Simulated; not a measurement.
# ScSiS3: what a guessed cell relaxes into, part 3 of 4

Aim: relax a trial structure of ScSiS3 and see where it ends.

DFT PBE, scalar-relativistic, plane waves, PAW. Earlier steps stand in the parts before.

## Step 7: Coarse relaxation (after the kick)

input.yaml

```yaml
crystal:
  lattice:
    - [4.8894604857, 0.0, 0.0]
    - [0.5389682557, 5.3389653232, 0.0]
    - [1.8591469756, 1.8315999693, 8.591907664]
  atoms:
    - { symbol: Sc, position: [0.4631054186, 0.974967701, 0.4347412041] }
    - { symbol: Sc, position: [0.1069038559, 0.049369365, 0.9908052682] }
    - { symbol: Si, position: [0.9883879711, 0.5764777062, 0.3872580053] }
    - { symbol: Si, position: [0.8866229011, 0.7584871307, 0.7890760125] }
    - { symbol: S, position: [0.9984715147, 0.0097477115, 0.2919278613] }
    - { symbol: S, position: [0.1527782419, 0.0704674294, 0.6809873973] }
    - { symbol: S, position: [0.6209266074, 0.930741604, 0.9728159752] }
    - { symbol: S, position: [0.6989547593, 0.6123122678, 0.6321635969] }
    - { symbol: S, position: [0.1225726087, 0.512580838, 0.9476395492] }
    - { symbol: S, position: [0.4612761212, 0.5048482464, 0.3725851301] }
basis:
  ecutwfc: 420
kpoints:
  mp_grid: { grid: [4, 4, 2] }
hamiltonian:
  xc: pbe
scf:
  occupations: { method: gaussian, width: 0.1 }
  lower_state_search: "off"
output:
  forces: true
  stress: true
  eigenvalues: true
relax:
  adjacent_minimum: "off"
  f_tol: 0.04
  max_steps: 70
  cell: { stress_tol: 0.4 }
```

The run is started by

```
$ dft run input.yaml --threads 1 --pin off --max-ram 2560MiB --backend cpu --events-out ev --progress --plain --runs-dir out
```

Output:

```text
Warning: RAYON_NUM_THREADS=1 ignored (pool sized by the plan → 1); use --threads N
Engine: dft, x86_64-unknown-linux-gnu
Pseudopotentials: kind: paw
Pseudopotential: Sc, paw, valence charge 11, recommended cutoff 420 eV (normal), Sc.paw
Pseudopotential: Si, paw, valence charge 4, recommended cutoff 420 eV (normal), Si.paw
Pseudopotential: S, paw, valence charge 6, recommended cutoff 420 eV (normal), S.paw
Functional definition: PBE
  parameter kappa = 0.804
  parameter beta = 0.06672455060314922
  exchange = pbe_x(kappa = kappa, mu = beta*pi^2/3)
  correlation = pbe_c(beta = beta)
Crystal: 10 atoms, lattice volume = 224.289 Å³
Basis set: ecut = 420 eV, 4375 PW (Γ), exchange–correlation on 72×72×128 points (8 copies of the dense FFT grid, shifted against one another)
Bands: 43, of which v1, the nominal top of the filled ones, is band 33 counted from 1 (32 counted from 0)
Symmetry: 1 space group operations
Space group: P1 (ITA 1), of the structure as read, at distance tolerance 6.1e-5 Å
k-points: 20 of 32 (time reversal used)
Non-local potential: Sc, projectors of the file, l = 0: 3, l = 1: 2, l = 2: 3, l = 3: 1
Non-local potential: Si, projectors of the file, l = 0: 2, l = 1: 2, l = 2: 2
Non-local potential: S, projectors of the file, l = 0: 2, l = 1: 2, l = 2: 2
PAW form: soft (Blöchl's): semilocal exchange-correlation on the pseudo side does not see the compensation charge
PAW one-centre angular grid: Sc, 590 points (default); XC on 64 Gauss nodes
PAW one-centre angular grid: Si, 110 points (default); XC on 64 Gauss nodes
PAW one-centre angular grid: S, 110 points (default); XC on 64 Gauss nodes
Initial density: superposition of atomic densities (neutral atoms: chi_scale 0, normalization atom), corrected by the library's trained network
Initial wavefunctions: pseudopotential atomic-orbital guess
Functional: x = pbe(κ = 0.804, μ = 0.2195149727645171), c = pbe(β = 0.06672455060314922)
SCF iter   1: F=—  HF=-10965.307441 eV  |F-HF|=—  |Δ(HF+E_count)|=         —  Δρ=3.96e-3  dr2=8.01e-2  ethr=1.77e-3  ⟨swp⟩=6.2  Hψ=3787  notcnv=0
preconditioner: auto → LDOS  [metal: Δε(μ)=0.017 eV  Ē_g=7.737 eV  σ=0.100 eV  W_gap=0.10  n_scr=40 (ndim 8)  ℏωp=17.5 eV  f_vac=0.024  D(μ)=2.82/eV (n_scr^D=12)  β→1.0]
SCF iter   2: F=—  HF=-10965.303349 eV  |F-HF|=—  |Δ(HF+E_count)|=   4.09e-3  Δρ=2.35e-3  dr2=2.17e-2  ethr=1.21e-4  ⟨swp⟩=2.0  Hψ=1482  notcnv=0  defer=25
SCF iter   3: F=—  HF=-10965.299410 eV  |F-HF|=—  |Δ(HF+E_count)|=   3.94e-3  Δρ=1.10e-3  dr2=6.63e-3  ethr=3.29e-5  ⟨swp⟩=2.0  Hψ=1372  notcnv=0  defer=25
SCF iter   4: F=—  HF=-10965.298456 eV  |F-HF|=—  |Δ(HF+E_count)|=   9.53e-4  Δρ=4.77e-4  dr2=1.16e-3  ethr=1.00e-5  ⟨swp⟩=2.0  Hψ=1060  notcnv=0  defer=25
SCF iter   5: F=—  HF=-10965.298292 eV  |F-HF|=—  |Δ(HF+E_count)|=   1.64e-4  Δρ=1.59e-4  dr2=1.40e-4  ethr=1.76e-6  ⟨swp⟩=2.1  Hψ=1120  notcnv=0  defer=25
SCF iter   6: F=—  HF=-10965.298274 eV  |F-HF|=—  |Δ(HF+E_count)|=   1.80e-5  Δρ=4.35e-5  dr2=6.82e-6  ethr=2.12e-7  ⟨swp⟩=2.0  Hψ=1147  notcnv=0  defer=25
SCF iter   7: F=—  HF=-10965.298199 eV  |F-HF|=—  |Δ(HF+E_count)|=   7.58e-5  Δρ=1.45e-5  dr2=5.42e-7  ethr=1.03e-8  ⟨swp⟩=2.0  Hψ=1447  notcnv=0  defer=1
SCF iter   8: F=-10965.298199 eV  HF=-10965.298199 eV  |F-HF|=3.28e-8  |Δ(HF+E_count)|=   2.81e-7  Δρ=4.54e-6  dr2=4.80e-8  ethr=1.52e-10  ⟨swp⟩=11.0  Hψ=4004  notcnv=0
SCF 1 converged in 8 iterations: F = -10965.298199 eV  dr2 = 4.80e-8
relax step   1: F+E_penalty+E_count = -10965.29819891 eV  Δ(F+E_penalty+E_count) = +0.000e0 eV  max|allowed force component| = 3.229e-1 eV/Å  Δτ_max = 0.0000 Å  P = -0.727 GPa  Ω = 224.289 Å³  (8 SCF iters, dr2 threshold 1.00e-7 eV, accepted)
Crystal: 10 atoms, lattice volume = 220.546 Å³
Basis set: ecut = 420 eV, 4323 PW (Γ), exchange–correlation on 72×72×128 points (8 copies of the dense FFT grid, shifted against one another)
Initial density: handed on by an earlier stage of this run
Initial wavefunctions: those handed on with the density
iter 1 solved again at ethr=1.30e-4 eV; its pass at ethr=3.10e-3 eV (dr2=8.57e-2 eV) is discarded
SCF iter   1: F=—  HF=-10965.410961 eV  |F-HF|=—  |Δ(HF+E_count)|=         —  Δρ=7.33e-3  dr2=8.63e-2  ethr=1.30e-4  ⟨swp⟩=1.1  Hψ=5063  notcnv=0
preconditioner: auto → LDOS  [metal: Δε(μ)=0.044 eV  Ē_g=7.823 eV  σ=0.100 eV  W_gap=0.24  n_scr=40 (ndim 8)  ℏωp=17.7 eV  f_vac=0.019  D(μ)=2.21/eV (n_scr^D=8)  β→1.0]
SCF iter   2: F=—  HF=-10965.410603 eV  |F-HF|=—  |Δ(HF+E_count)|=   3.58e-4  Δρ=2.62e-3  dr2=2.70e-2  ethr=1.30e-4  ⟨swp⟩=2.0  Hψ=1665  notcnv=0
SCF iter   3: F=—  HF=-10965.404113 eV  |F-HF|=—  |Δ(HF+E_count)|=   6.49e-3  Δρ=1.15e-3  dr2=5.89e-3  ethr=4.09e-5  ⟨swp⟩=2.0  Hψ=1492  notcnv=0
SCF iter   4: F=—  HF=-10965.402647 eV  |F-HF|=—  |Δ(HF+E_count)|=   1.47e-3  Δρ=3.25e-4  dr2=3.50e-4  ethr=8.92e-6  ⟨swp⟩=2.0  Hψ=1187  notcnv=0
SCF iter   5: F=—  HF=-10965.402656 eV  |F-HF|=—  |Δ(HF+E_count)|=   8.29e-6  Δρ=7.31e-5  dr2=2.48e-5  ethr=5.30e-7  ⟨swp⟩=2.0  Hψ=1471  notcnv=0
SCF iter   6: F=—  HF=-10965.402656 eV  |F-HF|=—  |Δ(HF+E_count)|=   7.36e-7  Δρ=2.47e-5  dr2=1.89e-6  ethr=3.75e-8  ⟨swp⟩=2.0  Hψ=1203  notcnv=0
SCF iter   7: F=-10965.402657 eV  HF=-10965.402657 eV  |F-HF|=7.33e-8  |Δ(HF+E_count)|=   4.42e-7  Δρ=8.99e-6  dr2=2.54e-7  ethr=1.52e-9  ⟨swp⟩=6.8  Hψ=3530  notcnv=0
SCF 2 converged in 7 iterations: F = -10965.402657 eV  dr2 = 2.54e-7
relax step   2: F+E_penalty+E_count = -10965.40265669 eV  Δ(F+E_penalty+E_count) = -1.045e-1 eV  max|allowed force component| = 3.392e-1 eV/Å  Δτ_max = 0.1517 Å  P = -0.003 GPa  Ω = 220.546 Å³  energy of the carried Pulay correction = +2.746e-4 eV  (7 SCF iters, dr2 threshold 1.00e-6 eV, accepted)
Crystal: 10 atoms, lattice volume = 219.450 Å³
Basis set: ecut = 420 eV, 4305 PW (Γ), exchange–correlation on 72×72×128 points (8 copies of the dense FFT grid, shifted against one another)
iter 1 solved again at ethr=4.62e-5 eV; its pass at ethr=3.10e-3 eV (dr2=3.05e-2 eV) is discarded
SCF iter   1: F=—  HF=-10965.470159 eV  |F-HF|=—  |Δ(HF+E_count)|=         —  Δρ=3.90e-3  dr2=3.07e-2  ethr=4.62e-5  ⟨swp⟩=1.0  Hψ=4748  notcnv=0
preconditioner: auto → LDOS  [metal: Δε(μ)=0.088 eV  Ē_g=7.814 eV  σ=0.100 eV  W_gap=0.41  n_scr=38 (ndim 8)  ℏωp=17.7 eV  f_vac=0.017  D(μ)=1.84/eV (n_scr^D=4)  β→1.0]
SCF iter   2: F=—  HF=-10965.472565 eV  |F-HF|=—  |Δ(HF+E_count)|=   2.41e-3  Δρ=2.06e-3  dr2=2.49e-2  ethr=4.62e-5  ⟨swp⟩=2.0  Hψ=1508  notcnv=0
SCF iter   3: F=—  HF=-10965.466669 eV  |F-HF|=—  |Δ(HF+E_count)|=   5.90e-3  Δρ=6.19e-4  dr2=2.21e-3  ethr=3.78e-5  ⟨swp⟩=2.0  Hψ=1264  notcnv=0
SCF iter   4: F=—  HF=-10965.466286 eV  |F-HF|=—  |Δ(HF+E_count)|=   3.84e-4  Δρ=1.86e-4  dr2=1.29e-4  ethr=3.35e-6  ⟨swp⟩=2.0  Hψ=1198  notcnv=0
SCF iter   5: F=—  HF=-10965.466404 eV  |F-HF|=—  |Δ(HF+E_count)|=   1.19e-4  Δρ=4.71e-5  dr2=5.48e-6  ethr=1.96e-7  ⟨swp⟩=2.0  Hψ=1300  notcnv=0
SCF iter   6: F=-10965.466407 eV  HF=-10965.466407 eV  |F-HF|=1.01e-7  |Δ(HF+E_count)|=   2.81e-6  Δρ=1.81e-5  dr2=9.28e-7  ethr=1.52e-9  ⟨swp⟩=7.5  Hψ=3750  notcnv=0
SCF 3 converged in 6 iterations: F = -10965.466407 eV  dr2 = 9.28e-7
relax step   3: F+E_penalty+E_count = -10965.46640711 eV  Δ(F+E_penalty+E_count) = -6.375e-2 eV  max|allowed force component| = 2.408e-1 eV/Å  Δτ_max = 0.0813 Å  P = +0.260 GPa  Ω = 219.450 Å³  energy of the carried Pulay correction = +3.558e-4 eV  (6 SCF iters, dr2 threshold 1.00e-6 eV, accepted)
[... from here on, the SCF cycles and remarks between the steps are left out ...]
relax step   4: F+E_penalty+E_count = -10965.55329277 eV  Δ(F+E_penalty+E_count) = -8.689e-2 eV  max|allowed force component| = 1.938e-1 eV/Å  Δτ_max = 0.1955 Å  P = +0.295 GPa  Ω = 218.131 Å³  energy of the carried Pulay correction = +4.541e-4 eV  (7 SCF iters, dr2 threshold 1.00e-6 eV, accepted)
relax step   5: F+E_penalty+E_count = -10965.58866850 eV  Δ(F+E_penalty+E_count) = -3.538e-2 eV  max|allowed force component| = 2.485e-1 eV/Å  Δτ_max = 0.1478 Å  P = -0.010 GPa  Ω = 216.832 Å³  energy of the carried Pulay correction = +5.516e-4 eV  (7 SCF iters, dr2 threshold 1.00e-6 eV, accepted)
relax step   6: F+E_penalty+E_count = -10965.62307221 eV  Δ(F+E_penalty+E_count) = -3.440e-2 eV  max|allowed force component| = 1.484e-1 eV/Å  Δτ_max = 0.1076 Å  P = -0.333 GPa  Ω = 216.009 Å³  energy of the carried Pulay correction = +6.136e-4 eV  (7 SCF iters, dr2 threshold 1.00e-6 eV, accepted)
relax step   7: F+E_penalty+E_count = -10965.70495384 eV  Δ(F+E_penalty+E_count) = -8.188e-2 eV  max|allowed force component| = 5.931e-1 eV/Å  Δτ_max = 0.1971 Å  P = -0.428 GPa  Ω = 212.904 Å³  energy of the carried Pulay correction = +8.497e-4 eV  (8 SCF iters, dr2 threshold 1.00e-6 eV, accepted)
relax step   8: F+E_penalty+E_count = -10965.62668110 eV  Δ(F+E_penalty+E_count) = +7.827e-2 eV  max|allowed force component| = 8.708e-1 eV/Å  Δτ_max = 0.1954 Å  P = +0.149 GPa  Ω = 210.577 Å³  energy of the carried Pulay correction = +1.029e-3 eV  (8 SCF iters, dr2 threshold 1.00e-6 eV, rejected (line search))
relax step   9: F+E_penalty+E_count = -10965.79391830 eV  Δ(F+E_penalty+E_count) = -8.896e-2 eV  max|allowed force component| = 2.260e-1 eV/Å  Δτ_max = 0.0977 Å  P = -0.030 GPa  Ω = 211.406 Å³  energy of the carried Pulay correction = +9.648e-4 eV  (10 SCF iters, accepted)
relax step  10: F+E_penalty+E_count = -10965.81975869 eV  Δ(F+E_penalty+E_count) = -2.584e-2 eV  max|allowed force component| = 1.736e-1 eV/Å  Δτ_max = 0.0952 Å  P = +0.191 GPa  Ω = 211.666 Å³  energy of the carried Pulay correction = +9.448e-4 eV  (7 SCF iters, dr2 threshold 1.00e-6 eV, accepted)
relax step  11: F+E_penalty+E_count = -10965.79108564 eV  Δ(F+E_penalty+E_count) = +2.867e-2 eV  max|allowed force component| = 3.504e-1 eV/Å  Δτ_max = 0.1412 Å  P = +0.431 GPa  Ω = 212.231 Å³  energy of the carried Pulay correction = +9.013e-4 eV  (8 SCF iters, dr2 threshold 1.00e-6 eV, rejected (line search))
relax step  12: F+E_penalty+E_count = -10965.83538968 eV  Δ(F+E_penalty+E_count) = -1.563e-2 eV  max|allowed force component| = 9.076e-2 eV/Å  Δτ_max = 0.0551 Å  P = +0.053 GPa  Ω = 212.734 Å³  energy of the carried Pulay correction = +8.627e-4 eV  (9 SCF iters, accepted)
relax step  13: F+E_penalty+E_count = -10965.83466343 eV  Δ(F+E_penalty+E_count) = +7.263e-4 eV  max|allowed force component| = 1.353e-1 eV/Å  Δτ_max = 0.0694 Å  P = -0.048 GPa  Ω = 213.220 Å³  energy of the carried Pulay correction = +8.255e-4 eV  (7 SCF iters, dr2 threshold 5.15e-7 eV, rejected (line search))
relax step  14: F+E_penalty+E_count = -10965.84143105 eV  Δ(F+E_penalty+E_count) = -6.041e-3 eV  max|allowed force component| = 3.731e-2 eV/Å  Δτ_max = 0.0339 Å  P = -0.001 GPa  Ω = 212.854 Å³  energy of the carried Pulay correction = +8.535e-4 eV  (9 SCF iters, accepted)
relax step  15: F+E_penalty+E_count = -10965.84645091 eV  Δ(F+E_penalty+E_count) = -5.020e-3 eV  max|allowed force component| = 3.023e-2 eV/Å  Δτ_max = 0.0369 Å  P = +0.018 GPa  Ω = 212.790 Å³  energy of the carried Pulay correction = +8.584e-4 eV  (9 SCF iters, accepted)
relax step  16: F+E_penalty+E_count = -10965.85505137 eV  Δ(F+E_penalty+E_count) = -8.600e-3 eV  max|allowed force component| = 4.379e-2 eV/Å  Δτ_max = 0.0550 Å  P = +0.019 GPa  Ω = 212.668 Å³  energy of the carried Pulay correction = +8.678e-4 eV  (9 SCF iters, accepted)
relax step  17: F+E_penalty+E_count = -10965.86694601 eV  Δ(F+E_penalty+E_count) = -1.189e-2 eV  max|allowed force component| = 8.026e-2 eV/Å  Δτ_max = 0.0824 Å  P = +0.044 GPa  Ω = 212.369 Å³  energy of the carried Pulay correction = +8.907e-4 eV  (8 SCF iters, dr2 threshold 1.20e-7 eV, accepted)
relax step  18: F+E_penalty+E_count = -10965.89322854 eV  Δ(F+E_penalty+E_count) = -2.628e-2 eV  max|allowed force component| = 2.589e-1 eV/Å  Δτ_max = 0.1225 Å  P = +0.002 GPa  Ω = 211.420 Å³  energy of the carried Pulay correction = +9.638e-4 eV  (8 SCF iters, dr2 threshold 4.03e-7 eV, accepted)
relax step  19: F+E_penalty+E_count = -10965.95407715 eV  Δ(F+E_penalty+E_count) = -6.085e-2 eV  max|allowed force component| = 3.822e-1 eV/Å  Δτ_max = 0.1851 Å  P = +0.039 GPa  Ω = 209.493 Å³  energy of the carried Pulay correction = +1.113e-3 eV  (6 SCF iters, dr2 threshold 1.00e-6 eV, accepted)
relax step  20: F+E_penalty+E_count = -10965.55511941 eV  Δ(F+E_penalty+E_count) = +3.990e-1 eV  max|allowed force component| = 3.187e0 eV/Å  Δτ_max = 0.1944 Å  P = +1.667 GPa  Ω = 207.336 Å³  energy of the carried Pulay correction = +1.282e-3 eV  (7 SCF iters, dr2 threshold 1.00e-6 eV, rejected (line search))
relax step  21: F+E_penalty+E_count = -10966.00933768 eV  Δ(F+E_penalty+E_count) = -5.526e-2 eV  max|allowed force component| = 3.756e-1 eV/Å  Δτ_max = 0.0945 Å  P = +0.035 GPa  Ω = 210.083 Å³  energy of the carried Pulay correction = +1.067e-3 eV  (10 SCF iters, accepted)
relax step  22: F+E_penalty+E_count = -10966.02985055 eV  Δ(F+E_penalty+E_count) = -2.051e-2 eV  max|allowed force component| = 3.346e-1 eV/Å  Δτ_max = 0.0721 Å  P = -0.089 GPa  Ω = 210.887 Å³  energy of the carried Pulay correction = +1.005e-3 eV  (7 SCF iters, dr2 threshold 1.00e-6 eV, accepted)
relax step  23: F+E_penalty+E_count = -10966.04907476 eV  Δ(F+E_penalty+E_count) = -1.922e-2 eV  max|allowed force component| = 8.950e-2 eV/Å  Δτ_max = 0.0472 Å  P = -0.070 GPa  Ω = 211.132 Å³  energy of the carried Pulay correction = +9.860e-4 eV  (6 SCF iters, dr2 threshold 1.00e-6 eV, accepted)
relax step  24: F+E_penalty+E_count = -10966.05181948 eV  Δ(F+E_penalty+E_count) = -2.745e-3 eV  max|allowed force component| = 1.194e-1 eV/Å  Δτ_max = 0.1127 Å  P = -0.067 GPa  Ω = 211.691 Å³  energy of the carried Pulay correction = +9.428e-4 eV  (7 SCF iters, dr2 threshold 5.01e-7 eV, accepted)
Crystal: 10 atoms, lattice volume = 211.157 Å³
Basis set: ecut = 420 eV, 4139 PW (Γ), exchange–correlation on 72×72×128 points (8 copies of the dense FFT grid, shifted against one another)
iter 1 solved again at ethr=1.15e-5 eV; its pass at ethr=3.10e-3 eV (dr2=7.62e-3 eV) is discarded
SCF iter   1: F=—  HF=-10966.061215 eV  |F-HF|=—  |Δ(HF+E_count)|=         —  Δρ=2.24e-3  dr2=7.61e-3  ethr=1.15e-5  ⟨swp⟩=1.8  Hψ=4138  notcnv=0
preconditioner: auto → Resta (q_TF=auto, 2.248 Å⁻¹)  ε∞=6.2  [insulator: Δε(μ)=0.499 eV  Ē_g=7.888 eV  σ=0.100 eV  W_gap=1.00  n_scr=36 (ndim 8)  ℏωp=18.1 eV  f_vac=0.013  D(μ)=0.00/eV (n_scr^D=0)  ε∞_Penn≈6.2]
SCF iter   2: F=—  HF=-10966.060205 eV  |F-HF|=—  |Δ(HF+E_count)|=   1.01e-3  Δρ=1.16e-3  dr2=1.80e-3  ethr=1.15e-5  ⟨swp⟩=2.0  Hψ=1469  notcnv=0
SCF iter   3: F=—  HF=-10966.060197 eV  |F-HF|=—  |Δ(HF+E_count)|=   7.55e-6  Δρ=2.21e-4  dr2=1.19e-4  ethr=2.72e-6  ⟨swp⟩=2.5  Hψ=1362  notcnv=0
SCF iter   4: F=—  HF=-10966.060312 eV  |F-HF|=—  |Δ(HF+E_count)|=   1.15e-4  Δρ=1.06e-4  dr2=3.79e-5  ethr=1.80e-7  ⟨swp⟩=2.0  Hψ=1421  notcnv=0
SCF iter   5: F=—  HF=-10966.060310 eV  |F-HF|=—  |Δ(HF+E_count)|=   2.11e-6  Δρ=2.99e-5  dr2=2.35e-6  ethr=5.74e-8  ⟨swp⟩=2.0  Hψ=1416  notcnv=0
SCF iter   6: F=-10966.060311 eV  HF=-10966.060311 eV  |F-HF|=1.41e-7  |Δ(HF+E_count)|=   1.24e-6  Δρ=1.10e-5  dr2=4.26e-7  ethr=1.35e-9  ⟨swp⟩=6.1  Hψ=3504  notcnv=0
SCF 25 converged in 6 iterations: F = -10966.060311 eV  dr2 = 4.26e-7
relax step  25: F+E_penalty+E_count = -10966.06031076 eV  Δ(F+E_penalty+E_count) = -8.491e-3 eV  max|allowed force component| = 7.605e-2 eV/Å  Δτ_max = 0.0539 Å  P = +0.051 GPa  Ω = 211.157 Å³  energy of the carried Pulay correction = +9.840e-4 eV  (6 SCF iters, dr2 threshold 8.91e-7 eV, accepted)
Crystal: 10 atoms, lattice volume = 211.329 Å³
Basis set: ecut = 420 eV, 4145 PW (Γ), exchange–correlation on 72×72×128 points (8 copies of the dense FFT grid, shifted against one another)
iter 1 solved again at ethr=4.56e-6 eV; its pass at ethr=3.10e-3 eV (dr2=3.01e-3 eV) is discarded
SCF iter   1: F=—  HF=-10966.062864 eV  |F-HF|=—  |Δ(HF+E_count)|=         —  Δρ=1.25e-3  dr2=3.19e-3  ethr=4.56e-6  ⟨swp⟩=2.0  Hψ=4057  notcnv=0
preconditioner: auto → Resta (q_TF=auto, 2.247 Å⁻¹)  ε∞=6.2  [insulator: Δε(μ)=0.482 eV  Ē_g=7.891 eV  σ=0.100 eV  W_gap=1.00  n_scr=36 (ndim 8)  ℏωp=18.1 eV  f_vac=0.013  D(μ)=0.00/eV (n_scr^D=0)  ε∞_Penn≈6.2]
Step cancelled. What follows is not a result of the run: it is the report of the last solve that finished, which converged after 6 SCF iterations.
Free energy (F): -10966.060311 eV
Harris-Foulkes:  -10966.060311 eV  (|F-HF|=1.41e-7)
Internal energy: -10966.060305 eV  (E = F + TS)
E sigma→0 (E₀):  -10966.060308 eV
Entropy (-TS):   -0.000005 eV (-0.001 meV/atom)
Fermi energy:    6.867542 eV
--- Per-component energies (eV) ---
  E_band       = -401.888302
  E_kinetic    = 1247.916867
  E_local      = -2993.391054  (includes V_loc(G=0)·N_el)
  E_nonlocal   = 381.745858
  E_hartree    = 1053.283585
  E_xc         = -905.407398
  E_vxc        = -881.182897  (∫ρ·V_xc dr)
  E_paw        = -6536.013418  (= ΣΔE_a)
  E_vpaw       = -263.537159  (= ΣTr[D̂ρ^β])
  E_aug_tail   = 0.000045  (compensation charges beyond the density's cutoff)
  E_ewald      = -3214.194789
  E_smearing   = -0.000005  (= −TS)
  E_closure    = -0.000000  (closes the sum)
  Σ components = -10966.060311   (vs F -10966.060311, Δ=0.00e0)
--- Forces (eV/Å), atoms counted from 1 ---
  atom   1  Sc     0.00053873     0.02010872     0.00844257
  atom   2  Sc    -0.02242378     0.04625451    -0.03358684
  atom   3  Si     0.00119536    -0.02048550    -0.01033983
  atom   4  Si    -0.02007360    -0.02892221    -0.00773489
  atom   5  S      0.02724016     0.00563349     0.04385755
  atom   6  S     -0.01372518     0.01940650     0.00668607
  atom   7  S      0.03000984     0.01953179    -0.00136208
  atom   8  S      0.00124632     0.01609704     0.00788833
  atom   9  S     -0.00552887    -0.07604273    -0.01295686
  atom  10  S      0.00147950    -0.00154448    -0.00096083
  max |Σ_I F_I| component: 6.68e-5 eV/Å
--- Stress (GPa, compression-positive) ---
        0.031780      -0.024340      -0.019208
       -0.024340      -0.011607       0.006166
       -0.019208       0.006166       0.095440
  P = ⅓ Tr σ = 0.0385 GPa (0.385 kbar)
--- Band table (eV; the first three rows and the last of 20) ---
  k-point 0: bands = ["-43.8301", "-43.4414", "-22.5085", "-22.4387", "-22.3878", "-22.1551", "-22.0124", "-21.9568", "-8.1005", "-6.9471", "-6.3914", "-6.0527", "-5.9516", "-5.3897", "-1.0990", "0.0557", "1.2926", "1.4152", "2.0338", "2.2006", "2.3352", "2.5691", "2.7574", "3.2497", "3.8735", "4.0229", "4.1982", "4.3413", "4.6919", "4.8323", "5.3002", "5.4360", "5.9675", "7.3916", "7.7406", "7.7646", "8.1506", "8.3373", "8.6500", "8.7530", "9.0800", "9.3255", "9.3706"]
  k-point 1: bands = ["-43.8301", "-43.4414", "-22.5085", "-22.4387", "-22.3876", "-22.1552", "-22.0124", "-21.9569", "-7.9715", "-7.3060", "-6.1440", "-6.0384", "-5.9638", "-5.3793", "-1.2441", "0.0801", "1.3544", "1.5922", "2.1312", "2.1969", "2.3417", "2.4932", "2.9461", "3.2969", "3.8067", "3.9140", "4.1314", "4.3286", "4.6171", "4.7290", "5.0449", "5.4287", "5.8804", "7.1218", "7.6475", "7.7220", "8.2151", "8.4683", "8.7169", "8.9238", "9.3210", "9.4351", "9.6458"]
  k-point 2: bands = ["-43.8301", "-43.4414", "-22.5091", "-22.4405", "-22.3879", "-22.1551", "-22.0123", "-21.9586", "-7.9557", "-6.9345", "-6.3159", "-6.0782", "-6.0087", "-5.5151", "-1.2461", "-0.0750", "1.1641", "1.6721", "1.9274", "2.1561", "2.2877", "2.8163", "3.0229", "3.4029", "3.5450", "3.8106", "4.0152", "4.3207", "4.5589", "4.8924", "5.1320", "5.3420", "5.8618", "7.4534", "7.7037", "8.1169", "8.2688", "8.5411", "8.6656", "8.9611", "9.0978", "9.4798", "9.7059"]
  k-point 19: bands = ["-43.8300", "-43.4413", "-22.5130", "-22.4429", "-22.3882", "-22.1550", "-22.0143", "-21.9600", "-7.5707", "-6.8628", "-6.2484", "-6.1140", "-6.0584", "-5.7289", "-1.4757", "-0.8892", "0.8528", "1.2451", "1.5589", "1.9358", "2.4467", "3.0145", "3.1503", "3.4776", "3.8013", "3.8746", "4.2703", "4.2931", "4.6880", "5.0333", "5.3945", "5.9463", "6.4520", "7.6162", "8.2754", "8.3274", "8.4219", "8.6654", "8.7339", "8.9873", "9.3096", "9.5485", "10.0498"]
End of that report.
Error: SIGTERM received: cancelled by the caller after 1 completed SCF iterations
```

It took 10 min on 1 thread of Intel Xeon Platinum 8259CL at 2.50GHz (Skylake/Cascade Lake), shared host.


[end of part 3 of 4]
